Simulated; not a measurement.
**Na2Sc: convergence with k mesh**

Na2Sc:

```xyz
3
Lattice="3.3731 0.0000 0.0000 -1.6865 2.9212 0.0000 0.0000 0.0000 5.6300" Properties=species:S:1:pos:R:3 pbc="T T T"
Na    0.0000    1.9475    1.4075
Na    1.6865    0.9737    4.2225
Sc    0.0000    0.0000    0.0000
```

The cell was built by a generator and needn't be a form met in nature.

| Property | Result |
| --- | --- |
| Program | unnamed code |
| Task | convergence study |
| Functional | PBE |
| Potentials or basis | NC with PseudoDojo standard (PBE files) |
| Cutoff | 1197 eV (not typed: the program's choice for these potentials) |
| k mesh | 3 × 3 × 2 |
| Occupations | fermi-dirac, width 0.1 eV |
| Spin | no spin polarisation |

These are the settings of the first run; the series varies k mesh, with any setting tied to it.

Hardware: 2 threads of Arm Neoverse V2 (shared host).

Question: The values tried are 3 × 3 × 2, 4 × 4 × 2, 4 × 4 × 3, 5 × 5 × 3, 7 × 7 × 4, 8 × 8 × 4, 10 × 10 × 6, 12 × 12 × 7, 15 × 15 × 8, loosest first. From which on does the largest force stay within 0.005 eV/Å of the tightest run that finished?

Answer: From 8 × 8 × 4 on.

```
     k mesh  energy less the tightest run, at zero smearing (meV/atom)  pressure (GPa)  largest force (eV/Å)  SCF cycles  CPU time (s)  peak memory (GiB)
  3 × 3 × 2                                                     -30.81           28.62                 3.884           9           1.4               0.33
  4 × 4 × 2                                                      -3.43           29.73                 4.029           9           1.7               0.34
  4 × 4 × 3                                                       0.54           29.65                 4.003           9           1.9               0.34
  5 × 5 × 3                                                       1.39           29.49                 3.951           9           2.3               0.36
  7 × 7 × 4                                                       0.65           29.55                 3.981           9           4.8               0.41
  8 × 8 × 4                                                       0.26           29.50                 3.971           9           5.8               0.43
10 × 10 × 6                                                       0.17           29.50                 3.973           9            12               0.51
12 × 12 × 7                                                       0.08           29.50                 3.974           9            18               0.61
15 × 15 × 8                                                       0.00           29.50                 3.973           9            31                0.8
```

Against the tightest run, the energy stays within 1 meV/atom from 7 × 7 × 4 on; the pressure stays within 0.1 GPa from 5 × 5 × 3 on. Meshes of other sizes hit other points, so gaps and Fermi surfaces needn't settle smoothly. The tightest run that finished is the yardstick and may itself not be fully converged.

Caveat, for the tightest run too: the pressure on the cell as given is tens of GPa; forces of over 1 eV/Å show positions far from the minimum, so gaps and moduli don't describe the material at rest.
